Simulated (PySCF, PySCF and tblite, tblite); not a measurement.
# C7H14O: conformers and averaged spectra, part 3 of 3

PySCF and tblite. Atoms count from 0. The steps go on from the part before.

## 14. Couplings, conformer 2: B3LYP/pcSseg-1+pcJ-1

What the job is given:

```
{"job": {"xc": "B3LYP", "basis": {"default": "pcSseg-1", "H": "pcJ-1"}, "nuclei": ["H", "F", "P", "Si", "B"], "kind": "j"}, "charge": 0, "multiplicity": 1}
C     -2.302907     0.671626    -1.271742
O     -1.267046    -0.212481    -0.985864
C     -0.902983    -0.296059     0.375559
C     -0.009495    -1.521510     0.514034
C      1.312429    -1.336413    -0.224072
C      2.036423    -0.075604     0.238379
C      1.143403     1.154995     0.111228
C     -0.172501     0.960284     0.856259
H     -2.568233     0.544737    -2.331249
H     -3.203237     0.462859    -0.659316
H     -2.025817     1.731958    -1.114633
H     -1.820865    -0.438501     0.983954
H     -0.552024    -2.399884     0.130522
H      0.177393    -1.695927     1.587811
H      1.101661    -1.261112    -1.303715
H      1.951691    -2.223235    -0.084880
H      2.338416    -0.195464     1.295403
H      2.966991     0.064733    -0.335414
H      1.663607     2.052470     0.483368
H      0.923994     1.334567    -0.955104
H      0.017545     0.850544     1.938340
H     -0.818857     1.846800     0.750279
```

Output:

```text
coarse grid: 17368 points
cycle   1  E = -350.1943846978  dE =  7.885e-01  |g| = 7.106e-01  |ddm| = 3.501e+00
cycle   2  E = -350.0520743230  dE =  1.423e-01  |g| = 1.105e+00  |ddm| = 1.790e+00
cycle   3  E = -350.3020748838  dE = -2.500e-01  |g| = 1.097e-01  |ddm| = 1.266e+00
cycle   4  E = -350.3038797093  dE = -1.805e-03  |g| = 5.051e-02  |ddm| = 1.149e-01
cycle   5  E = -350.3044180079  dE = -5.383e-04  |g| = 1.125e-02  |ddm| = 4.903e-02
cycle   6  E = -350.3044427694  dE = -2.476e-05  |g| = 3.103e-03  |ddm| = 1.275e-02
cycle   7  E = -350.3044448687  dE = -2.099e-06  |g| = 4.452e-04  |ddm| = 2.589e-03
final grid: 164872 points
cycle   8  E = -350.3821963590  dE = -6.893e-05  |g| = 7.306e-03  |ddm| = 3.390e-02
cycle   9  E = -350.3821860784  dE =  1.028e-05  |g| = 1.005e-02  |ddm| = 1.285e-02
cycle  10  E = -350.3822085016  dE = -2.242e-05  |g| = 9.242e-04  |ddm| = 7.864e-03
cycle  11  E = -350.3822086447  dE = -1.431e-07  |g| = 3.540e-04  |ddm| = 1.146e-03
cycle  12  E = -350.3822086690  dE = -2.422e-08  |g| = 8.879e-05  |ddm| = 3.924e-04
cycle  13  E = -350.3822086703  dE = -1.383e-09  |g| = 2.957e-05  |ddm| = 9.651e-05
cycle  14  E = -350.3822086705  dE = -1.965e-10  |g| = 2.532e-06  |ddm| = 2.260e-05
converged SCF energy = -350.3822086705

Indirect spin-spin couplings (Hz)
  i      j    bonds     total        FC       PSO       DSO        SD
  8 H    9 H    2    -12.947   -12.710     2.094    -2.331         -
  8 H   10 H    2    -12.433   -12.229     2.043    -2.246         -
  8 H   11 H    4     -0.693    -0.399     1.341    -1.635         -
  8 H   16 H    7     -0.166     0.008     0.916    -1.090         -
  8 H   18 H    6     -0.179    -0.021     0.787    -0.945         -
  8 H   20 H    5     -0.337    -0.088     1.325    -1.573         -
  8 H   21 H    5     -0.309    -0.144     0.773    -0.938         -
  9 H   10 H    2     -8.972    -8.808     1.917    -2.081         -
  9 H   11 H    4      0.422     0.110    -1.725     2.038         -
  9 H   13 H    5     -0.294    -0.154     0.709    -0.849         -
  9 H   16 H    7     -0.162    -0.011     0.820    -0.972         -
  9 H   17 H    7     -0.171    -0.003     0.914    -1.081         -
  9 H   18 H    6     -0.174    -0.015     0.863    -1.022         -
  9 H   19 H    6     -0.156    -0.008     0.702    -0.850         -
  9 H   20 H    5     -0.182    -0.055     0.632    -0.758         -
 10 H   11 H    4      0.381     0.516     0.354    -0.490         -
 10 H   12 H    5     -0.200     0.024     1.141    -1.365         -
 10 H   13 H    5     -0.325    -0.128     1.033    -1.231         -
 10 H   15 H    6     -0.168     0.012     0.958    -1.138         -
 10 H   19 H    6      0.218     0.014    -1.330     1.534         -
 10 H   20 H    5     -0.312    -0.206     0.677    -0.783         -
 11 H   12 H    3      3.898     3.910    -0.056     0.045         -
 11 H   13 H    3      3.061     3.021    -0.283     0.323         -
 11 H   14 H    4     -0.892    -0.626     1.331    -1.597         -
 11 H   15 H    4      0.205     0.412     1.402    -1.608         -
 11 H   17 H    5      0.514     0.774     1.433    -1.693         -
 11 H   18 H    4      0.600     0.802     1.406    -1.609         -
 11 H   19 H    4     -0.861    -0.598     1.315    -1.578         -
 11 H   20 H    3      2.312     2.252    -0.276     0.336         -
 11 H   21 H    3      3.830     3.839    -0.090     0.080         -
 12 H   13 H    2    -14.511   -14.542     1.767    -1.736         -
 12 H   14 H    3      4.276     4.280    -0.118     0.114         -
 12 H   15 H    3      3.096     3.161     0.168    -0.233         -
 12 H   16 H    4     -0.589    -0.381     1.208    -1.416         -
 12 H   17 H    4      1.475     1.680     1.431    -1.637         -
 12 H   18 H    5      0.481     0.737     1.468    -1.724         -
 12 H   20 H    4      0.169     0.378     1.197    -1.406         -
 12 H   21 H    4      2.226     2.481     1.514    -1.768         -
 13 H   14 H    3     14.804    15.170     2.156    -2.522         -
 13 H   15 H    3      4.624     4.670     0.081    -0.127         -
 13 H   17 H    4     -0.577    -0.359     1.221    -1.439         -
 13 H   19 H    5     -0.257    -0.003     1.189    -1.443         -
 13 H   20 H    4      0.731     0.511    -1.405     1.624         -
 14 H   15 H    2    -14.627   -14.643     1.790    -1.774         -
 14 H   16 H    3     14.634    15.004     2.166    -2.536         -
 14 H   17 H    3      4.248     4.282     0.026    -0.059         -
 14 H   18 H    4     -0.602    -0.390     1.192    -1.404         -
 14 H   20 H    5     -0.267    -0.010     1.188    -1.445         -
 15 H   16 H    3      4.138     4.188     0.071    -0.122         -
 15 H   17 H    3      3.247     3.341     0.223    -0.317         -
 15 H   18 H    4      1.359     1.571     1.443    -1.654         -
 15 H   19 H    4     -0.599    -0.387     1.190    -1.402         -
 15 H   21 H    5      0.515     0.772     1.447    -1.703         -
 16 H   17 H    2    -14.562   -14.563     1.831    -1.830         -
 16 H   18 H    3      4.103     4.154     0.069    -0.121         -
 16 H   19 H    3     14.416    14.785     2.152    -2.522         -
 16 H   21 H    4     -0.570    -0.369     1.152    -1.353         -
 17 H   18 H    3      3.285     3.379     0.209    -0.303         -
 17 H   19 H    3      4.153     4.186     0.009    -0.041         -
 17 H   20 H    4     -0.539    -0.321     1.212    -1.431         -
 17 H   21 H    4      1.480     1.686     1.409    -1.615         -
 18 H   19 H    2    -14.557   -14.581     1.755    -1.731         -
 18 H   20 H    3      4.270     4.324     0.095    -0.149         -
 18 H   21 H    3      3.319     3.371     0.066    -0.118         -
 19 H   20 H    3     15.062    15.424     2.138    -2.500         -
 19 H   21 H    3      3.975     3.993    -0.099     0.081         -
 20 H   21 H    2    -15.594   -15.680     1.632    -1.545         -
```

Run time: 89 s. Hardware: 1 thread of Arm Neoverse V2, shared host; peak memory 1.3 GiB.

This run: HOMO -6.96 eV, LUMO 1.01 eV; dipole 1.08 D.

## 15. Couplings, conformer 3: B3LYP/pcSseg-1+pcJ-1

What the job is given:

```
{"job": {"xc": "B3LYP", "basis": {"default": "pcSseg-1", "H": "pcJ-1"}, "nuclei": ["H", "F", "P", "Si", "B"], "kind": "j"}, "charge": 0, "multiplicity": 1}
C      2.693381     0.666048     0.479007
O      1.998478     0.685892    -0.730535
C      0.644212     0.297019    -0.709783
C      0.426774    -1.152205    -0.280024
C     -1.040067    -1.546881    -0.426471
C     -1.951258    -0.602414     0.351101
C     -1.718218     0.850310    -0.051680
C     -0.249894     1.239749     0.092978
H      2.759559    -0.344681     0.924431
H      3.716679     1.006764     0.266829
H      2.261742     1.345260     1.238572
H      0.338054     0.375336    -1.768433
H      0.726594    -1.276509     0.775525
H      1.078158    -1.809245    -0.878765
H     -1.189180    -2.587401    -0.095893
H     -1.317933    -1.519945    -1.495760
H     -3.007848    -0.877841     0.201142
H     -1.751252    -0.714819     1.432470
H     -2.028295     0.989062    -1.103315
H     -2.351675     1.524114     0.547458
H     -0.076525     2.274891    -0.242688
H      0.028103     1.196883     1.160962
```

Output:

```text
coarse grid: 17368 points
cycle   1  E = -350.1962189640  dE =  7.786e-01  |g| = 6.918e-01  |ddm| = 3.506e+00
cycle   2  E = -350.1004603686  dE =  9.576e-02  |g| = 9.909e-01  |ddm| = 1.648e+00
cycle   3  E = -350.2983187632  dE = -1.979e-01  |g| = 1.019e-01  |ddm| = 1.101e+00
cycle   4  E = -350.2997498590  dE = -1.431e-03  |g| = 4.954e-02  |ddm| = 9.919e-02
cycle   5  E = -350.3002706260  dE = -5.208e-04  |g| = 1.032e-02  |ddm| = 4.819e-02
cycle   6  E = -350.3002922240  dE = -2.160e-05  |g| = 2.701e-03  |ddm| = 1.181e-02
cycle   7  E = -350.3002938478  dE = -1.624e-06  |g| = 4.976e-04  |ddm| = 2.329e-03
final grid: 164872 points
cycle   8  E = -350.3783514041  dE = -7.797e-05  |g| = 7.744e-03  |ddm| = 3.817e-02
cycle   9  E = -350.3783385072  dE =  1.290e-05  |g| = 1.102e-02  |ddm| = 1.363e-02
cycle  10  E = -350.3783649921  dE = -2.648e-05  |g| = 1.175e-03  |ddm| = 8.526e-03
cycle  11  E = -350.3783652400  dE = -2.480e-07  |g| = 3.564e-04  |ddm| = 1.413e-03
cycle  12  E = -350.3783652642  dE = -2.414e-08  |g| = 7.857e-05  |ddm| = 3.820e-04
cycle  13  E = -350.3783652653  dE = -1.141e-09  |g| = 2.493e-05  |ddm| = 8.649e-05
cycle  14  E = -350.3783652655  dE = -1.428e-10  |g| = 2.963e-06  |ddm| = 1.941e-05
converged SCF energy = -350.3783652655

Indirect spin-spin couplings (Hz)
  i      j    bonds     total        FC       PSO       DSO        SD
  8 H    9 H    2    -13.232   -13.026     2.040    -2.247         -
  8 H   10 H    2     -8.391    -8.236     1.876    -2.031         -
  8 H   11 H    4     -0.904    -0.587     1.473    -1.790         -
  8 H   14 H    6      0.155     0.186     0.217    -0.249         -
  8 H   18 H    6     -0.173    -0.010     0.843    -1.006         -
  8 H   20 H    5     -0.189     0.024     1.009    -1.221         -
  9 H   10 H    2    -13.272   -13.066     2.039    -2.244         -
  9 H   11 H    4     -0.949    -0.680     1.567    -1.836         -
  9 H   12 H    5     -0.213    -0.055     0.770    -0.928         -
  9 H   16 H    7     -0.177    -0.019     0.872    -1.031         -
  9 H   21 H    5     -0.230    -0.076     0.741    -0.895         -
 10 H   11 H    4     -0.914    -0.594     1.504    -1.824         -
 10 H   13 H    5     -0.161     0.047     0.972    -1.180         -
 10 H   15 H    6     -0.177    -0.015     0.843    -1.005         -
 10 H   19 H    6      0.155     0.188     0.222    -0.254         -
 11 H   12 H    3     12.622    13.009     2.075    -2.462         -
 11 H   13 H    3      4.079     4.067    -0.122     0.134         -
 11 H   14 H    4     -0.585    -0.400     1.133    -1.318         -
 11 H   17 H    5     -0.245    -0.016     1.119    -1.348         -
 11 H   19 H    4     -0.595    -0.409     1.134    -1.319         -
 11 H   20 H    3      4.091     4.078    -0.121     0.134         -
 11 H   21 H    3     12.639    13.026     2.075    -2.463         -
 12 H   13 H    2    -13.403   -13.486     1.600    -1.517         -
 12 H   14 H    3      4.300     4.327    -0.021    -0.006         -
 12 H   15 H    3     14.087    14.445     2.132    -2.489         -
 12 H   16 H    4     -0.487    -0.281     1.171    -1.377         -
 12 H   18 H    5     -0.257    -0.018     1.163    -1.402         -
 12 H   20 H    4     -0.527    -0.311     1.208    -1.424         -
 13 H   14 H    3      3.686     3.762     0.160    -0.237         -
 13 H   15 H    3      3.920     3.946     0.007    -0.033         -
 13 H   16 H    4      1.238     1.442     1.416    -1.620         -
 13 H   17 H    4     -0.574    -0.367     1.185    -1.392         -
 13 H   20 H    4      2.139     2.391     1.508    -1.759         -
 13 H   21 H    4     -0.532    -0.316     1.208    -1.424         -
 14 H   15 H    2    -14.954   -14.952     1.820    -1.823         -
 14 H   16 H    3      3.109     3.206     0.240    -0.338         -
 14 H   17 H    3      4.196     4.251     0.075    -0.131         -
 14 H   18 H    4     -0.531    -0.306     1.224    -1.449         -
 14 H   19 H    4      2.015     2.227     1.452    -1.664         -
 15 H   16 H    3      4.145     4.197     0.080    -0.132         -
 15 H   17 H    3     14.269    14.655     2.206    -2.592         -
 15 H   19 H    4     -0.529    -0.304     1.224    -1.449         -
 15 H   21 H    5     -0.258    -0.019     1.164    -1.403         -
 16 H   17 H    2    -14.881   -14.876     1.847    -1.851         -
 16 H   18 H    3      4.149     4.202     0.079    -0.132         -
 16 H   19 H    3      3.104     3.202     0.241    -0.339         -
 16 H   20 H    4      1.246     1.450     1.417    -1.621         -
 16 H   21 H    4     -0.489    -0.283     1.173    -1.379         -
 17 H   18 H    3     14.262    14.648     2.206    -2.592         -
 17 H   19 H    3      4.202     4.257     0.074    -0.129         -
 17 H   20 H    4     -0.575    -0.368     1.187    -1.394         -
 18 H   19 H    2    -14.953   -14.950     1.821    -1.824         -
 18 H   20 H    3      3.946     3.972     0.007    -0.032         -
 18 H   21 H    3     14.085    14.443     2.132    -2.490         -
 19 H   20 H    3      3.657     3.734     0.165    -0.243         -
 19 H   21 H    3      4.316     4.343    -0.021    -0.006         -
 20 H   21 H    2    -13.447   -13.530     1.603    -1.520         -
```

Run time: 88 s. Hardware: 1 thread of Arm Neoverse V2, shared host; peak memory 1.2 GiB.

Key values: HOMO -6.81 eV, LUMO 1.10 eV; dipole 1.39 D.

## 16. Boltzmann average: properties at PBE0/pcSseg-1

What the job is given:

```
{"job": {"study": "conf", "smiles": "COC1CCCCC1", "search": {"seed": 9577, "n_embed": 90, "ff_keep": 18, "window": 4.0, "nmax": 5, "temps": [180, 230, 298.15, 330, 400], "t_ref": 298.15, "order": 0.0005, "geom": true}, "level": {"nmr": {"xc": "PBE0", "basis": "pcSseg-1"}, "sp": {"xc": "PBE0", "basis": "def2-SVPD"}, "j": {"xc": "B3LYP", "basis": {"default": "pcSseg-1", "H": "pcJ-1"}, "nuclei": ["H", "F", "P", "Si", "B"], "top": 4}}, "kind": "conf"}, "charge": 0, "multiplicity": 1}
C      2.992935     0.256754    -0.477699
O      2.030440    -0.364078     0.314246
C      0.733307     0.167233     0.210021
C      0.041848    -0.209323    -1.098863
C     -1.398113     0.292411    -1.133355
C     -2.192903    -0.208905     0.067448
C     -1.502097     0.158881     1.376456
C     -0.061014    -0.335489     1.404620
H      3.969636    -0.174403    -0.215716
H      2.831361     0.100522    -1.561480
H      3.034464     1.349635    -0.296168
H      0.788363     1.278066     0.266686
H      0.063312    -1.310290    -1.183545
H      0.603238     0.187184    -1.960154
H     -1.883093    -0.013017    -2.074487
H     -1.398606     1.397841    -1.132109
H     -3.218287     0.194707     0.046039
H     -2.288422    -1.308191     0.004482
H     -1.513947     1.257633     1.495498
H     -2.058439    -0.248779     2.235726
H      0.452356    -0.027795     2.329015
H     -0.036749    -1.439079     1.382489
```

Output:

```text
conformer  sym    E(xTB)   E(DFT)   G(298.15 K)  weight  dipole/D
    1     C1      0.000    0.000    0.000   0.6194    1.226
    2     C1      0.600    0.211    0.304   0.3710    1.044
    3     Cs      0.606    1.817    2.469   0.0096    1.449

mean shielding (ppm) by class
class atoms           180 K      230 K   298.15 K      330 K      400 K
  0 C  0            128.633    128.657    128.704    128.731    128.796
  1 O  1            294.945    295.379    295.736    295.853    296.046
  2 C  2            105.543     105.68    105.796    105.835    105.902
  3 C  3,7          151.681    151.758    151.827    151.851    151.896
  4 C  4,6          158.926    159.055    159.147    159.171    159.201
  5 C  5            156.092    156.072    156.058    156.054    156.049
  6 H  8,9,10        27.981     27.982     27.984     27.985     27.987
  7 H  11            28.547     28.532     28.518     28.513     28.503
  8 H  12,21         30.059      30.03     30.005     29.997     29.984
  9 H  13,20         29.628     29.655     29.677     29.684     29.695
 10 H  14,19         29.631      29.63     29.628     29.628     29.627
 11 H  15,18         30.147     30.144     30.141      30.14     30.139
 12 H  16            29.934     29.945     29.953     29.955     29.958
 13 H  17            30.091     30.076     30.066     30.063      30.06
```

Hardware: 1 thread of Arm Neoverse V2, shared host.

The search (ETKDG and KDG, MMFF94s, GFN2-xTB) embedded 90 structures, kept 8 distinct ones after the force field and 8 after xTB; 3 were carried on (window 4.0 kcal/mol at the search's own energies). Energies: PBE0/def2-SVPD with D3(BJ).

The conformers at 298 K:

| no. | group | mirror pair | ΔE xTB | ΔE DFT | ΔG | weight (%) | μ (D) | C0–O1–C2–C3 (°) | A, B, C (GHz) |
| --- | --- | --- | --- | --- | --- | --- | --- | --- | --- |
| 1 | C1 | yes | 0.00 | 0.00 | 0.00 | 61.9 | 1.23 | 74 | 4.00, 1.37, 1.10 |
| 2 | C1 | yes | 0.60 | 0.21 | 0.30 | 37.1 | 1.04 | 167 | 3.25, 1.64, 1.38 |
| 3 | Cs | no | 0.61 | 1.82 | 2.47 | 1.0 | 1.45 | -63 | 3.73, 1.43, 1.19 |

Energies in kcal/mol. ΔG holds xTB vibrations and rotation, symmetry numbers and mirror pairs.

Weights (%) by temperature:

| no. | 180 K | 230 K | 298 K | 330 K | 400 K |
| --- | --- | --- | --- | --- | --- |
| 1 | 67.8 | 64.7 | 61.9 | 61.0 | 59.3 |
| 2 | 32.1 | 35.0 | 37.1 | 37.7 | 38.5 |
| 3 | 0.1 | 0.4 | 1.0 | 1.3 | 2.1 |

How the weights hang on the way they are made:

| scheme | 1 | 2 | 3 | mean μ (D) |
| --- | --- | --- | --- | --- |
| DFT free energy | 62 | 37 | 1 | 1.16 |
| DFT energy, symmetry counted | 58 | 41 | 1 | 1.16 |
| DFT energy alone | 57 | 40 | 3 | 1.16 |
| xTB energy, symmetry counted | 65 | 24 | 12 | 1.21 |
| xTB free energy | 70 | 22 | 8 | 1.21 |
| lowest conformer only | 100 | 0 | 0 | 1.23 |
| equal weights | 33 | 33 | 33 | 1.24 |
| conformers found from three starts alone | 63 | 37 | 0 | 1.16 |

Shifts against references run at the same level (17O H2O 334.6, 13C TMS 184.4, 1H TMS 31.27 ppm of shielding), by class of atoms, at 298 K:

| atoms | environment | no. 1 | no. 2 | no. 3 | average |
| --- | --- | --- | --- | --- | --- |
| C2 | sp3 CH bonded to O | 80.3 | 75.9 | 76.5 | 78.6 |
| C0 | methyl carbon bonded to O | 55.8 | 55.7 | 48.2 | 55.7 |
| C3, C7 | sp3 CH2 in a ring | 33.5 | 31.1 | 30.5 | 32.6 |
| C5 | sp3 CH2 in a ring | 28.1 | 28.8 | 28.1 | 28.3 |
| C4, C6 | sp3 CH2 in a ring | 26.9 | 22.4 | 27.8 | 25.3 |
| H8, H9, H10 | hydrogen on a methyl carbon bonded to O | 3.30 | 3.26 | 3.12 | 3.28 |
| H11 | hydrogen on an sp3 CH bonded to O | 2.57 | 3.04 | 3.24 | 2.75 |
| H14, H19 | hydrogen on an sp3 CH2 in a ring | 1.62 | 1.67 | 1.68 | 1.64 |
| H13, H20 | hydrogen on an sp3 CH2 in a ring | 1.93 | 1.02 | 1.50 | 1.59 |
| H16 | hydrogen on an sp3 CH2 in a ring | 1.45 | 1.09 | 1.42 | 1.31 |
| H12, H21 | hydrogen on an sp3 CH2 in a ring | 0.89 | 1.87 | 1.51 | 1.26 |
| H17 | hydrogen on an sp3 CH2 in a ring | 1.01 | 1.53 | 0.88 | 1.20 |
| H15, H18 | hydrogen on an sp3 CH2 in a ring | 1.09 | 1.19 | 1.17 | 1.13 |
| O1 | ether oxygen | 44.2 | 29.9 | 35.0 | 38.8 |

Couplings (Hz, B3LYP/pcSseg-1+pcJ-1; one pair named for each class), from conformers that hold 100 % of the weight:

| pair | bonds | no. 1 | no. 2 | no. 3 | average |
| --- | --- | --- | --- | --- | --- |
| H14–H15 | 2 | -15.1 | -14.6 | -14.9 | -14.9 |
| H16–H17 | 2 | -14.8 | -14.6 | -14.9 | -14.7 |
| H12–H13 | 2 | -14.1 | -15.1 | -13.4 | -14.4 |
| H8–H9 | 2 | -11.5 | -11.4 | -11.6 | -11.5 |
| H12–H15 | 3 | 14.9 | 3.2 | 14.1 | 10.5 |
| H15–H17 | 3 | 14.2 | 3.3 | 14.3 | 10.2 |
| H11–H12 | 3 | 11.4 | 3.9 | 12.6 | 8.6 |
| H13–H14 | 3 | 3.7 | 14.9 | 3.7 | 7.9 |
| H14–H16 | 3 | 3.1 | 14.5 | 3.1 | 7.3 |
| H12–H14 | 3 | 4.3 | 4.1 | 4.3 | 4.2 |
| H14–H17 | 3 | 4.2 | 4.2 | 4.2 | 4.2 |
| H15–H16 | 3 | 4.2 | 4.1 | 4.2 | 4.2 |
| H13–H20 | 4 | 2.1 | 0.7 | 2.1 | 1.6 |
| H14–H19 | 4 | 1.9 | 0.0 | 2.0 | 1.2 |
| H12–H21 | 4 | 0.0 | 2.2 | 0.0 | 0.8 |
| H13–H16 | 4 | 1.2 | 0.0 | 1.2 | 0.8 |
| H11–H14 | 4 | -0.7 | -0.9 | -0.6 | -0.8 |
| H13–H17 | 4 | -0.6 | -0.6 | -0.6 | -0.6 |
| H14–H18 | 4 | -0.5 | -0.6 | -0.5 | -0.6 |
| H12–H17 | 4 | 0.0 | 1.5 | 0.0 | 0.6 |

Effective distances for nuclear Overhauser effects, ⟨r⁻⁶⟩^(−1/6) over all pairs of two classes (Å): H16···H17 1.77; H12···H13 1.98; H14···H15 1.98; H11···H13 2.46; H14···H17 2.48; H15···H16 2.48; H14···H16 2.64; H8···H11 2.67.

## 17. Results

What follows sums up all 3 parts.

| quantity | value |
| --- | --- |
| conformers | 3; the first in weight is no. 1 (C1), 62 % at 298 K |
| root-mean-square dipole | 1.16 D |
| averaged 13C shifts (PBE0/pcSseg-1) | 78.6, 55.7, 32.6, 28.3, 25.3 ppm |
| averaged 1H shifts (PBE0/pcSseg-1) | 3.28, 2.75, 1.64, 1.59, 1.31, 1.26, 1.20, 1.13 ppm |

At 298 K conformer 1 holds 62 % of the ensemble (68 % at 180 K, 59 % at 400 K). Among conformers over 5 %, H12, H21 differ by 0.98 ppm, while the average moves by 0.07 ppm from 180 to 400 K. Among vicinal couplings, H12–H15 differs most between the conformers listed (14.9 for no. 1, 3.2 for no. 2, 14.1 for no. 3; average 10.5 Hz).
